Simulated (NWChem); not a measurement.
**C2H3ClFSi (SMILES [H]/[C]=C\[SiH](F)Cl): levels of theory compared**

Aim: a comparison of 4 runs (UHF/STO-3G, UHF/3-21G, UB3LYP/6-31G*) of C2H3ClFSi. 

Program for the calculation: NWChem 7.3.0.

### 1 Starting point

C2H3ClFSi has 8 atoms, charge 0, and is taken as a doublet. SMILES: `[H]/[C]=C\[SiH](F)Cl`. Geometry: relaxed at PBE0-D4/def2-TZVP. This is one conformer, not always the lowest.

Bond lengths: C1–C2 1.305 Å, C2–Si3 1.849 Å, Si3–F4 1.591 Å, Si3–Cl5 2.041 Å, C1–H6 1.082 Å, C2–H7 1.091 Å, Si3–H8 1.474 Å. Angles: C1–C2–Si3 118.6°, C2–Si3–F4 110.2°, C2–Si3–Cl5 110.4°, F4–Si3–Cl5 106.9°, C1–C2–H7 121.3°, Si3–C2–H7 120.1°, C2–C1–H6 137.2°, C2–Si3–H8 111.3°, F4–Si3–H8 108.5°, Cl5–Si3–H8 109.3°.

### 2 Energy and gradient at UHF/STO-3G (run 1)

File c2h3clfsi.nw:

```
start c2h3clfsi
title "C2H3ClFSi hf"
memory stack 880 mb heap 220 mb global 1100 mb

geometry units angstroms noautosym nocenter noautoz
   C       -1.101800      -0.701300      -1.266500
   C       -0.005200      -0.822400      -0.570000
   Si       0.462700       0.542000       0.586600
   F        1.852300       1.181700       0.149400
   Cl       0.711000      -0.181800       2.478900
   H       -1.894100       0.027200      -1.379300
   H        0.625400      -1.708400      -0.655700
   H       -0.558200       1.605800       0.600800
end

basis spherical bse
   * library STO-3G
end

scf
   nopen 1
   uhf
   thresh 1e-08
   maxiter 80
end

task scf gradient
```

Launch:

```sh
nwchem c2h3clfsi.nw > c2h3clfsi.out
```

The log of the run:

```text
[...]
  functions       =    36
[...]
  wavefunction    = UHF
[...]
         Total SCF energy =   -914.763675469671
      One electron energy =  -1802.819404076185
      Two electron energy =    620.518051935914
 Nuclear repulsion energy =    267.537676670600
                       Sz =      0.5000
                 Sz(Sz+1) =      0.7500
                      S^2 =      1.0979
[...]
                         UHF ENERGY GRADIENTS
    atom               coordinates                        gradient
                 x          y          z           x          y          z
   1 C      -2.082100  -1.325265  -2.393338    0.041906   0.011453   0.036966
   2 C      -0.009827  -1.554111  -1.077144   -0.036373  -0.004469  -0.031992
   3 Si      0.874376   1.024231   1.108513    0.024645  -0.021502   0.020670
   4 F       3.500339   2.233089   0.282325   -0.013640  -0.006170   0.002857
   5 Cl      1.343595  -0.343552   4.684442   -0.001664   0.008099  -0.023554
   6 H      -3.579330   0.051401  -2.606499   -0.002552  -0.003181  -0.003818
   7 H       1.181835  -3.228408  -1.239093    0.004627  -0.005181   0.000717
   8 H      -1.054845   3.034522   1.135347   -0.016949   0.020951  -0.001846
[...]
```

It took 7.2 s on 1 thread of Intel Xeon Platinum 8488C (Sapphire Rapids), shared host; peak memory 0.099 GiB.

### 3 Energy and gradient at UHF/3-21G (run 2)

File c2h3clfsi.nw:

```
START c2h3clfsi
memory 2200 mb

GEOMETRY units angstroms noautosym nocenter noautoz
C    -1.101800   -0.701300   -1.266500
C    -0.005200   -0.822400   -0.570000
Si    0.462700    0.542000    0.586600
F     1.852300    1.181700    0.149400
Cl    0.711000   -0.181800    2.478900
H    -1.894100    0.027200   -1.379300
H     0.625400   -1.708400   -0.655700
H    -0.558200    1.605800    0.600800
END

BASIS spherical bse
C library 3-21G
Si library 3-21G
F library 3-21G
Cl library 3-21G
H library 3-21G
END

SCF
nopen 1
uhf
thresh 1e-08
maxiter 80
END

TASK scf gradient
```

Launch:

```sh
nwchem c2h3clfsi.nw > c2h3clfsi.out
```

The log of the run:

```text
[...]
  functions       =    59
[...]
  wavefunction    = UHF
[...]
         Total SCF energy =   -920.683953162065
      One electron energy =  -1805.708024816518
      Two electron energy =    617.486394983853
 Nuclear repulsion energy =    267.537676670600
                       Sz =      0.5000
                 Sz(Sz+1) =      0.7500
                      S^2 =      0.9573
[...]
                         UHF ENERGY GRADIENTS
    atom               coordinates                        gradient
                 x          y          z           x          y          z
   1 C      -2.082100  -1.325265  -2.393338    0.028050  -0.000452   0.020131
   2 C      -0.009827  -1.554111  -1.077144   -0.017576   0.009095  -0.011004
   3 Si      0.874376   1.024231   1.108513    0.024672  -0.011567   0.027804
   4 F       3.500339   2.233089   0.282325   -0.027404  -0.013829   0.007297
   5 Cl      1.343595  -0.343552   4.684442   -0.004625   0.015482  -0.041592
   6 H      -3.579330   0.051401  -2.606499   -0.008096   0.005182  -0.002476
   7 H       1.181835  -3.228408  -1.239093    0.006113  -0.007377   0.000353
   8 H      -1.054845   3.034522   1.135347   -0.001134   0.003467  -0.000514
[...]
```

Wall time 6.6 s (1 thread of Intel Xeon Platinum 8488C (Sapphire Rapids), shared host); peak memory 0.098 GiB.

### 4 Energy and gradient at UB3LYP/6-31G(d) (spherical functions) (run 3)

File c2h3clfsi.xyz:

```xyz
8
C2H3ClFSi
C     -1.101800    -0.701300    -1.266500
C     -0.005200    -0.822400    -0.570000
Si     0.462700     0.542000     0.586600
F      1.852300     1.181700     0.149400
Cl     0.711000    -0.181800     2.478900
H     -1.894100     0.027200    -1.379300
H      0.625400    -1.708400    -0.655700
H     -0.558200     1.605800     0.600800
```

File run.py:

```python
from ase.io import read
from ase.calculators.nwchem import NWChem

mol = read('c2h3clfsi.xyz')

calc = NWChem(
    label='c2h3clfsi',
    theory='dft',
    memory='2200 mb',
    basis='6-31G*',
    basispar='spherical bse',
    dft={'xc': 'b3lyp', 'mult': '2', 'grid': 'xfine', 'convergence': 'energy 1e-08', 'iterations': '100', 'mulliken': None, 'print': 'low'},
)
mol.calc = calc

forces = mol.get_forces()
print("Total energy (eV):", round(mol.get_potential_energy(), 6))
print("forces (eV/A):")
for s, f in zip(mol.symbols, forces):
    print(f"{s:2s} {f[0]:10.5f} {f[1]:10.5f} {f[2]:10.5f}")
```

Launch:

```sh
export ASE_NWCHEM_COMMAND="nwchem PREFIX.nwi > PREFIX.nwo"
python run.py
```

The log of the run:

```text
Total energy (eV): -25239.997497
forces (eV/A):
C    -0.47447   -0.03353   -0.37399
C     0.33085   -0.12166    0.21860
Si   -0.49951    0.02597   -0.14990
F     0.65296    0.32236   -0.21469
Cl    0.03661   -0.18275    0.51366
H    -0.05389    0.06705   -0.00098
H     0.06870   -0.08068   -0.00566
H    -0.06130    0.00319    0.01296
```

The calculator wrote c2h3clfsi.nwi:

```
title "c2h3clfsi"

permanent_dir c2h3clfsi

scratch_dir c2h3clfsi

start c2h3clfsi

geometry units angstrom nocenter noautosym noautoz
  C  -1.1017999999999999e+00 -7.0130000000000003e-01 -1.2665000000000000e+00
  C  -5.1999999999999998e-03 -8.2240000000000002e-01 -5.6999999999999995e-01
  Si 4.6270000000000000e-01 5.4200000000000004e-01 5.8660000000000001e-01
  F  1.8523000000000001e+00 1.1817000000000000e+00 1.4940000000000001e-01
  Cl 7.1099999999999997e-01 -1.8179999999999999e-01 2.4788999999999999e+00
  H  -1.8940999999999999e+00 2.7199999999999998e-02 -1.3793000000000000e+00
  H  6.2539999999999996e-01 -1.7083999999999999e+00 -6.5569999999999995e-01
  H  -5.5820000000000003e-01 1.6057999999999999e+00 6.0080000000000000e-01
end

memory 2200 mb

basis spherical bse noprint
   * library 6-31G*
end

dft
  xc b3lyp
  mult 2
  grid xfine
  convergence energy 1e-08
  iterations 100
  mulliken
  print low
end

task dft gradient
```

c2h3clfsi.nwo:

```text
Northwest Computational Chemistry Package (NWChem) 7.3.0
             --------------------------------------------------------

           Job information
           ---------------

    nwchem branch   = 7.3.0
    use scalapack   = T
    input           = c2h3clfsi.nwi
    prefix          = c2h3clfsi.
    data base       = c2h3clfsi/c2h3clfsi.db
    status          = startup
    nproc           =        1

           Memory information
           ------------------

[... 5 lines left out ...]
    hardfail = no
[... 40 lines left out ...]
            Nuclear Dipole moment (a.u.)
[... 101 lines left out ...]
         Total DFT energy =     -927.552807267318
[... 1 line left out ...]
           Coulomb energy =      689.260514082017
[... 1 line left out ...]
 Nuclear repulsion energy =      267.537676670599
[... 58 lines left out ...]
                         DFT ENERGY GRADIENTS

    atom               coordinates                        gradient
                 x          y          z           x          y          z
   1 C      -2.082100  -1.325265  -2.393338    0.009227   0.000652   0.007273
   2 C      -0.009827  -1.554111  -1.077144   -0.006434   0.002366  -0.004251
   3 Si      0.874376   1.024231   1.108513    0.009714  -0.000505   0.002915
[... 4 lines of this table left out ...]
   8 H      -1.054845   3.034522   1.135347    0.001192  -0.000062  -0.000252

 Task  times  cpu:       69.5s     wall:       69.5s
 Total times  cpu:       69.5s     wall:       69.5s
```

Run time: 71 s. Hardware: 1 thread of Intel Xeon Platinum 8488C (Sapphire Rapids), shared host; peak memory 0.14 GiB.

### 5 Energy and forces at UB3LYP/6-31G(d) (Cartesian functions) (run 4)

File m1.nw:

```
start m1
title "C2H3ClFSi gradient"
memory 2200 mb

geometry units angstroms noautosym nocenter noautoz
  C    -1.101800   -0.701300   -1.266500
  C    -0.005200   -0.822400   -0.570000
  Si    0.462700    0.542000    0.586600
  F     1.852300    1.181700    0.149400
  Cl    0.711000   -0.181800    2.478900
  H    -1.894100    0.027200   -1.379300
  H     0.625400   -1.708400   -0.655700
  H    -0.558200    1.605800    0.600800
end

basis
  * library 6-31G*
end

dft
  xc b3lyp
  mult 2
  grid xfine
  convergence energy 1e-08
  iterations 100
  mulliken
  noprint "final vectors analysis"
end

task dft gradient
```

Launch:

```sh
nwchem m1.nw > m1.out
```

The log of the run:

```text
[...]
          Wavefunction type:  spin polarized.
          No. of atoms     :     8
          No. of electrons :    55
[...]
          Charge           :     0
          Spin multiplicity:     2
[...]
          AO basis - number of functions:    89
[...]
              XC Information
              --------------
                         B3LYP Method XC Potential
                     Hartree-Fock (Exact) Exchange  0.200
                        Slater Exchange Functional  0.800 local
                    Becke 1988 Exchange Functional  0.720 non-local
              Lee-Yang-Parr Correlation Functional  0.810
                  VWN I RPA Correlation Functional  0.190 local
[...]
 d= 0,ls=0.0,diis     1   -927.4716871524 -1.20D+03  8.34D-03  2.21D-01     5.0
[...]
 d= 0,ls=0.0,diis    13   -927.5607377449 -2.98D-09  4.09D-07  5.03D-10    63.7
[...]
         Total DFT energy =     -927.560737744904
      One electron energy =    -1812.510529206509
           Coulomb energy =      689.085327437851
    Exchange-Corr. energy =      -71.673212646847
 Nuclear repulsion energy =      267.537676670600
[...]
      Total Density - Mulliken Population Analysis
     ---------------------------------------------
    Atom       Charge   Shell Charges
 -----------   ------   -------------------------------------------------------
    1 C    6     6.15   1.99  0.74  1.89  0.65  0.89 -0.01
    2 C    6     6.33   1.99  0.70  2.08  0.59  0.96  0.01
    3 Si  14    13.24   2.00  1.99  5.96  1.03  1.65  0.10  0.25  0.26
    4 F    9     9.34   1.99  0.95  3.32  0.92  2.08  0.08
    5 Cl  17    17.24   2.00  1.99  5.97  1.45  3.66  0.55  1.65 -0.03
    6 H    1     0.82   0.52  0.30
    7 H    1     0.81   0.52  0.29
    8 H    1     1.08   0.52  0.56
[...]
      <S2> =      0.7593 (Exact =     0.7500)
[...]
  wavefunction    = open shell
[...]
```

Wall time 76 s (1 thread of Intel Xeon Platinum 8488C (Sapphire Rapids), shared host); peak memory 0.14 GiB.

### 6 All runs side by side

| run | level | iteration cap | module | energy (Eh) | dipole moment (D) | ⟨S²⟩ | largest force (eV/Å) | wall time |
| --- | --- | --- | --- | --- | --- | --- | --- | --- |
| 1 | UHF/STO-3G | 80 | scf | -914.763675 | 2.89 | 1.098 | 2.933 | 7.2 s |
| 2 | UHF/3-21G | 80 | scf | -920.683953 | 3.20 | 0.957 | 2.294 | 6.6 s |
| 3 | UB3LYP/6-31G* (spherical functions) | 100 | dft | -927.552807 | – | 0.759 | 0.759 | 71 s |
| 4 | UB3LYP/6-31G* (Cartesian functions) | 100 | dft | -927.560738 | 1.91 | 0.759 | 0.701 | 76 s |

### 7 Summary of results

```
                       quantity          value
            run 4: total energy  -927.56074 Eh
           run 4: dipole moment         1.91 D
                    run 4: ⟨S²⟩          0.759
run 4: largest force on an atom     0.701 eV/Å
```

What this shows: Over runs 1, 2, 4 the dipole moment (its size) runs from 1.91 D (UB3LYP/6-31G*) to 3.20 D (UHF/3-21G). The two ends differ in method and basis. In run 1 the basis is minimal, so the values are rough. Spin contamination of the reference: run 1 ⟨S²⟩ = 1.10, run 2 ⟨S²⟩ = 0.96. All runs together took 2.7 min, the longest 76 s.
